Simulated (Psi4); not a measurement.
# One shape, several levels: GaH2I (SMILES [GaH2][I])

Aim: a comparison of 5 runs (HF/3-21G, HF/def2-SVP, wB97X/3-21G, PBE0/def2-SVP, PBE0/def2-TZVP) of GaH2I. 

Program for the calculation: Psi4 1.11.

14 further runs of the same task are left out: 2 that didn't finish, 12 set aside as unsound or not needed.

### 1 The structure to begin with

The species is GaH2I (4 atoms), meant as a singlet with charge 0. As SMILES, `[GaH2][I]`. The coordinates come from a PBE0-D4/def2-TZVP relaxation.

Bond lengths: Ga1–I2 2.491 Å, Ga1–H3 1.558 Å, Ga1–H4 1.558 Å. Angles: I2–Ga1–H3 115.9°, I2–Ga1–H4 115.9°, H3–Ga1–H4 128.2°.

### 2 Energy and forces at HF/3-21G (run 1)

Input file gah2i.xyz:

```xyz
4
GaH2I
Ga    -0.241800     0.031600    -0.115700
I      2.012900    -0.379900     0.860000
H     -1.396100    -0.855100     0.440200
H     -0.319500     1.143100    -1.204900
```

Input file gah2i.py:

```python
import psi4

psi4.set_memory('1600 MB')
psi4.set_num_threads(1)
psi4.set_output_file('run.log', False)

with open('gah2i.xyz') as f:
    atoms = ''.join(f.readlines()[2:])
molecule = psi4.geometry('0 1\n' + atoms + 'symmetry c1\nno_reorient\nno_com')

psi4.set_options({
    'reference': 'rhf',
    'puream': True,
    'e_convergence': 1e-09,
    'd_convergence': 1e-08,
    'scf_type': 'pk',
})

energy_value = psi4.gradient('hf/3-21G', molecule=molecule)
print('gradient / Eh bohr^-1')
print(energy_value.np.round(6))
for k, v in sorted(psi4.core.scalar_variables().items()):
    print(f'{k:45s} {v:18.10f}')
```

On the command line:

```
$ python gah2i.py
```

run.log:

```text
[...]
  Running in c1 symmetry.
[...]
  Nuclear repulsion =  386.456548174530383
[...]
  Multiplicity = 1
[...]
  Nalpha       = 43
  Nbeta        = 43
[...]
    Number of basis functions: 57
[...]
   @RHF iter   1: -8801.88167613166297   -5.24077e+00   1.26592e-02 DIIS/ADIIS
[...]
   @RHF iter  10: -8802.32165015263308    5.45697e-12   1.66338e-09 DIIS
[...]
    Orbital Energies [Eh]
    ---------------------
    Doubly Occupied:
       1A   -1169.981933     2A   -376.451383     3A   -180.024807
       4A   -168.266882     5A   -168.266403     6A   -168.266317
       7A    -47.984797     8A    -42.243819     9A    -42.242725
      10A    -42.241718    11A    -37.797598    12A    -32.688117
      13A    -32.686217    14A    -32.685699    15A    -24.138409
      16A    -24.137936    17A    -24.137432    18A    -24.135758
      19A    -24.135725    20A     -7.230089    21A     -6.381869
      22A     -5.361251    23A     -5.354220    24A     -5.352643
      25A     -4.458399    26A     -4.456735    27A     -4.453498
      28A     -2.404090    29A     -2.401618    30A     -2.399857
      31A     -2.392747    32A     -2.392665    33A     -1.141109
      34A     -1.140382    35A     -1.136192    36A     -1.134702
[...]
  @RHF Final Energy: -8802.32165015263308
   => Energetics <=
    Nuclear Repulsion Energy =            386.4565481745303828
    One-Electron Energy =              -12924.9763440841725242
    Two-Electron Energy =                3736.1981457570086604
    Total Energy =                      -8802.3216501526330831
[...]
 Multipole Moments:
 ------------------------------------------------------------------------------------
     Multipole            Electronic (a.u.)      Nuclear  (a.u.)        Total (a.u.)
 ------------------------------------------------------------------------------------
 L = 1.  Multiply by 2.5417464519 to convert [e a0] to [Debye]
 Dipole X            :       -185.1512301          184.1959518           -0.9552783
 Dipole Y            :         35.8280178          -35.6536518            0.1743660
 Dipole Z            :        -78.3240504           77.9107625           -0.4132879
 Magnitude           :                                                    1.0553516
[...]
  -Total Gradient:
     Atom            X                  Y                   Z
    ------   -----------------  -----------------  -----------------
       1        0.019232802946    -0.003516879739     0.008336252130
       2       -0.022547368604     0.004114539907    -0.009758267443
       3        0.001827225679     0.000011397017     0.000456319358
       4        0.001487341801    -0.000609057631     0.000965694947
[...]
```

Standard output:

```text
gradient / Eh bohr^-1
[[ 1.9233e-02 -3.5170e-03  8.3360e-03]
 [-2.2547e-02  4.1150e-03 -9.7580e-03]
 [ 1.8270e-03  1.1000e-05  4.5600e-04]
 [ 1.4870e-03 -6.0900e-04  9.6600e-04]]
CURRENT ENERGY                                  -8802.3216501526
CURRENT REFERENCE ENERGY                        -8802.3216501526
DD SOLVATION ENERGY                                 0.0000000000
HF KINETIC ENERGY                                8822.4021598925
HF POTENTIAL ENERGY                            -17624.7238100452
HF TOTAL ENERGY                                 -8802.3216501526
HF VIRIAL RATIO                                     1.9977239181
NUCLEAR REPULSION ENERGY                          386.4565481745
ONE-ELECTRON ENERGY                            -12924.9763440842
PCM POLARIZATION ENERGY                             0.0000000000
PE ENERGY                                           0.0000000000
SCF ITERATION ENERGY                            -8802.3216501526
SCF ITERATIONS                                     10.0000000000
SCF TOTAL ENERGY                                -8802.3216501526
TWO-ELECTRON ENERGY                              3736.1981457570
```

Run time: 2.2 s. Hardware: 1 thread of Intel Xeon 6975P-C (Granite Rapids), shared host; peak memory 0.21 GiB.

### 3 Energy and gradient at HF/def2-SVP (core potential) (run 2)

Input file calc.in:

```
memory 1600 mb

molecule mol {
  0 1
  Ga    -0.45693578     0.05971535    -0.21864131
  I      3.80382972    -0.71790695     1.62516447
  H     -2.63824664    -1.61590481     0.83185744
  H     -0.60376750     2.16014593    -2.27693101
  units au
  symmetry c1
}

set {
  puream true
  e_convergence 1e-09
  d_convergence 1e-08
  scf_type pk
}

E, wfn = gradient("scf/def2-SVP", return_wfn=True)
oeprop(wfn, "MAYER_INDICES", "QUADRUPOLE", "LOWDIN_CHARGES", title="SCF")
```

On the command line:

```
$ psi4 -n 1 calc.in calc.out
```

calc.out:

```text
[...]
    !!!  WARNING: ECP capability is in beta. Please check occupations closely.  !!!
[...]
  Running in c1 symmetry.
[...]
  Nuclear repulsion =  193.514865507660517
[...]
  Multiplicity = 1
[...]
  Nalpha       = 29
  Nbeta        = 29
[...]
    Number of basis functions: 68
[...]
   @RHF iter   1: -2218.91298601421613   -5.71148e+00   3.45581e-02 ADIIS/DIIS
[...]
   @RHF iter  12: -2220.85970433950661   -5.45697e-12   3.35175e-09 DIIS
[...]
    Orbital Energies [Eh]
    ---------------------
    Doubly Occupied:
       1A   -378.825075     2A    -48.195243     3A    -42.536990
       4A    -42.534500     5A    -42.533113     6A     -7.722160
       7A     -6.435018     8A     -5.575054     9A     -5.569089
      10A     -5.567553    11A     -4.533280    12A     -4.528520
      13A     -4.525149    14A     -2.269956    15A     -2.267624
      16A     -2.266025    17A     -2.260062    18A     -2.259980
      19A     -1.244227    20A     -1.242029    21A     -1.237070
      22A     -1.235070    23A     -1.234603    24A     -0.883135
      25A     -0.599420    26A     -0.465550    27A     -0.418031
      28A     -0.375786    29A     -0.364392
[...]
  @RHF Final Energy: -2220.85970433950661
   => Energetics <=
    Nuclear Repulsion Energy =            193.5148655076605166
    One-Electron Energy =               -3589.3417292641133827
    Two-Electron Energy =                1174.9671594169465152
    Total Energy =                      -2220.8597043395066066
[...]
  -Total Gradient:
     Atom            X                  Y                   Z
    ------   -----------------  -----------------  -----------------
       1        0.004799500052    -0.000883772628     0.002091723694
       2       -0.006872821788     0.001253790542    -0.002975250798
       3        0.001127289370    -0.000022703109     0.000308956567
       4        0.000946032461    -0.000347314774     0.000574570443
[...]
 Multipole Moments:
 ------------------------------------------------------------------------------------
     Multipole            Electronic (a.u.)      Nuclear  (a.u.)        Total (a.u.)
 ------------------------------------------------------------------------------------
 L = 1.  Multiply by 2.5417464519 to convert [e a0] to [Debye]
 Dipole X            :         52.9399452          -53.6345386           -0.6945934
 Dipole Y            :         -9.6618631            9.7886478            0.1267847
 Dipole Z            :         22.9095665          -23.2100549           -0.3004884
 Magnitude           :                                                    0.7673511
 L = 2.  Multiply by 1.3450342976 to convert [e a0^2] to [Debye ang]
 Quadrupole XX       :       -354.2662532          321.0620585          -33.2041947
 Quadrupole XY       :         53.3879682          -54.3770871           -0.9891188
[...]
```

It took 4.2 s on 1 thread of Intel Xeon 6975P-C (Granite Rapids), shared host; peak memory 0.24 GiB.

### 4 Energy and forces at wB97X/3-21G (run 3)

Input file calc.inp:

```
memory 1600 mb

molecule {
  0 1
  Ga    -0.241800     0.031600    -0.115700
  I      2.012900    -0.379900     0.860000
  H     -1.396100    -0.855100     0.440200
  H     -0.319500     1.143100    -1.204900
  units angstrom
  symmetry c1
}

set reference rks
set puream true
set e_convergence 1e-09
set d_convergence 1e-08
set scf_type pk
set dft_radial_points 99
set dft_spherical_points 590

e, wfn = gradient("wb97x/3-21G", return_wfn=True)
oeprop(wfn, "MAYER_INDICES", "DIPOLE", "MULLIKEN_CHARGES", title="WB97X")
print_variables()
```

On the command line:

```
$ psi4 -n 1 calc.inp calc.out
```

calc.out:

```text
[...]
  Running in c1 symmetry.
[...]
  Nuclear repulsion =  386.456548174530326
[...]
  Multiplicity = 1
[...]
  Nalpha       = 43
  Nbeta        = 43
[...]
    Number of basis functions: 57
[...]
   @RKS iter   1: -8806.24573048440470   -4.42567e+00   1.30321e-02 ADIIS/DIIS
[...]
   @RKS iter  10: -8806.73144633926131    0.00000e+00   3.03533e-09 DIIS
[...]
    Orbital Energies [Eh]
    ---------------------
    Doubly Occupied:
       1A   -1158.301397     2A   -369.949735     3A   -175.448885
       4A   -164.213646     5A   -164.212603     6A   -164.212320
       7A    -45.716878     8A    -40.381790     9A    -40.380340
      10A    -40.379444    11A    -35.754085    12A    -30.924235
      13A    -30.921430    14A    -30.920500    15A    -22.875780
      16A    -22.875113    17A    -22.874501    18A    -22.872570
      19A    -22.872526    20A     -6.459839    21A     -5.540702
      22A     -4.771077    23A     -4.762540    24A     -4.760007
      25A     -3.810933    26A     -3.806693    27A     -3.802626
      28A     -2.156316    29A     -2.153860    30A     -2.151759
      31A     -2.144380    32A     -2.144256    33A     -0.840342
      34A     -0.834928    35A     -0.833225    36A     -0.832746
[...]
  @RKS Final Energy: -8806.73144633926131
   => Energetics <=
    Nuclear Repulsion Energy =            386.4565481745303259
    One-Electron Energy =              -12925.8313982594736444
    Two-Electron Energy =                3934.1380945751475338
    DFT Exchange-Correlation Energy =    -201.4946908294654691
    Empirical Dispersion Energy =           0.0000000000000000
    VV10 Nonlocal Energy =                  0.0000000000000000
    Total Energy =                      -8806.7314463392613106
[...]
  -Total Gradient:
     Atom            X                  Y                   Z
    ------   -----------------  -----------------  -----------------
       1        0.016618987849    -0.003038859865     0.007204286085
       2       -0.014520882677     0.002649679459    -0.006284760615
       3       -0.002249963544    -0.002571522444     0.001891975346
       4        0.000674334882     0.002865301378    -0.002585394171
[...]
 Multipole Moments:
 ------------------------------------------------------------------------------------
     Multipole            Electronic (a.u.)      Nuclear  (a.u.)        Total (a.u.)
 ------------------------------------------------------------------------------------
 L = 1.  Multiply by 2.5417464519 to convert [e a0] to [Debye]
 Dipole X            :          9.7137444          -10.5247415           -0.8109971
 Dipole Y            :         -1.7727684            1.9207934            0.1480250
 Dipole Z            :          4.2037859           -4.5546557           -0.3508698
 Magnitude           :                                                    0.8959561
[...]
  Mulliken Charges: (a.u.)
   Center  Symbol    Alpha    Beta     Spin     Total
       1    GA    15.27154 15.27154  0.00000  0.45692
       2     I    26.63118 26.63118  0.00000 -0.26236
       3     H     0.54864  0.54864  0.00000 -0.09728
       4     H     0.54864  0.54864  0.00000 -0.09728
   Total alpha = 43.00000, Total beta = 43.00000, Total charge =  0.00000
  Mayer Bond Indices:
[...]
```

It took 6 s on 1 thread of Intel Xeon 6975P-C (Granite Rapids), shared host; peak memory 0.46 GiB.

Run 4 isn't shown in full; the table further down has it.

### 5 The energy at PBE0/def2-TZVP (core potential) (run 5)

Input file gah2i.dat:

```
memory 1600 MB

molecule {
  Ga    -0.241800     0.031600    -0.115700
  I      2.012900    -0.379900     0.860000
  H     -1.396100    -0.855100     0.440200
  H     -0.319500     1.143100    -1.204900
  symmetry c1
}

set globals {
  puream true
  e_convergence 1e-09
  d_convergence 1e-08
  scf_type pk
  dft_radial_points 99
  dft_spherical_points 590
}

e_tot, wfn = energy('pbe0/def2-TZVP', return_wfn=True)
oeprop(wfn, 'DIPOLE', 'QUADRUPOLE', 'WIBERG_LOWDIN_INDICES')
```

On the command line:

```
$ psi4 -n 1 gah2i.dat gah2i.out
```

gah2i.out:

```text
[...]
    !!!  WARNING: ECP capability is in beta. Please check occupations closely.  !!!
[...]
  Running in c1 symmetry.
[...]
  Nuclear repulsion =  193.514865628675466
[...]
  Multiplicity = 1
[...]
  Nalpha       = 29
  Nbeta        = 29
[...]
    Number of basis functions: 110
[...]
   @RKS iter   1: -2221.41517598079190   -3.50338e+00   3.03943e-02 DIIS/ADIIS
[...]
   @RKS iter  12: -2223.55744924209193   -7.73070e-12   6.79116e-09 DIIS
[...]
    Orbital Energies [Eh]
    ---------------------
    Doubly Occupied:
       1A   -372.931529     2A    -46.078369     3A    -40.793192
       4A    -40.789923     5A    -40.788480     6A     -6.892821
       7A     -5.590049     8A     -4.903741     9A     -4.898946
      10A     -4.896955    11A     -3.863056    12A     -3.854886
      13A     -3.850672    14A     -1.931347    15A     -1.929809
      16A     -1.928126    17A     -1.923837    18A     -1.923712
      19A     -0.889542    20A     -0.886238    21A     -0.882273
      22A     -0.880022    23A     -0.879561    24A     -0.703664
      25A     -0.474022    26A     -0.348631    27A     -0.325750
      28A     -0.289457    29A     -0.274839
[...]
  @RKS Final Energy: -2223.55744924209193
   => Energetics <=
    Nuclear Repulsion Energy =            193.5148656286754658
    One-Electron Energy =               -3589.2398215539569719
    Two-Electron Energy =                1246.1346368997590162
    DFT Exchange-Correlation Energy =     -73.9671302165691031
    Empirical Dispersion Energy =           0.0000000000000000
    VV10 Nonlocal Energy =                  0.0000000000000000
    Total Energy =                      -2223.5574492420910246
[...]
 Multipole Moments:
 ------------------------------------------------------------------------------------
     Multipole            Electronic (a.u.)      Nuclear  (a.u.)        Total (a.u.)
 ------------------------------------------------------------------------------------
 L = 1.  Multiply by 2.5417464519 to convert [e a0] to [Debye]
 Dipole X            :         53.0899290          -53.6345386           -0.5446096
 Dipole Y            :         -9.6892456            9.7886478            0.0994022
 Dipole Z            :         22.9744468          -23.2100549           -0.2356081
 Magnitude           :                                                    0.6016574
 L = 2.  Multiply by 1.3450342976 to convert [e a0^2] to [Debye ang]
 Quadrupole XX       :       -353.4356596          321.0620578          -32.3736018
 Quadrupole XY       :         53.4926941          -54.3770871           -0.8843929
[...]
```

Run time: 10 s. Hardware: 1 thread of Intel Xeon 6975P-C (Granite Rapids), shared host; peak memory 0.57 GiB.

### 6 The series

```
run                            level  core potential         integration grid   energy (Eh)  dipole moment (D)  HOMO energy (eV)  LUMO energy (eV)  wall time
  1                         HF/3-21G            none                        –  -8802.321650               2.68             -9.79              0.59      2.2 s
  2     HF/def2-SVP (core potential)            def2                        –  -2220.859704               1.95             -9.92              0.78      4.2 s
  3                      wB97X/3-21G            none  99 radial × 590 angular  -8806.731446               2.28             -9.51             -0.13        6 s
  4   PBE0/def2-SVP (core potential)            def2  99 radial × 590 angular  -2223.300258               1.57             -7.42             -1.99      5.7 s
  5  PBE0/def2-TZVP (core potential)            def2  99 radial × 590 angular  -2223.557449               1.53             -7.48             -2.00       10 s
```

### 7 What came out

| quantity | value |
| --- | --- |
| run 5: total energy | -2223.55745 Eh |
| run 5: dipole moment | 1.53 D |
| run 5: HOMO energy | -7.48 eV |
| run 5: LUMO energy | -2.00 eV |
| run 5: HOMO–LUMO gap | 5.48 eV |

The dipole moment (its size) runs from 1.53 D (PBE0/def2-TZVP) to 2.68 D (HF/3-21G). The two ends differ in method and basis and core potential. The HOMO–LUMO gap runs from 5.42 eV (PBE0/def2-SVP) to 10.70 eV (HF/def2-SVP). Exact exchange widens orbital gaps. Totals of different functionals can't be ranked against each other. Some runs of one species differ in core potentials or relativity; totals across that change don't compare. In runs 1, 3 relativity is left out where basis or elements ask for it. All runs together took 28 s, the longest 10 s.
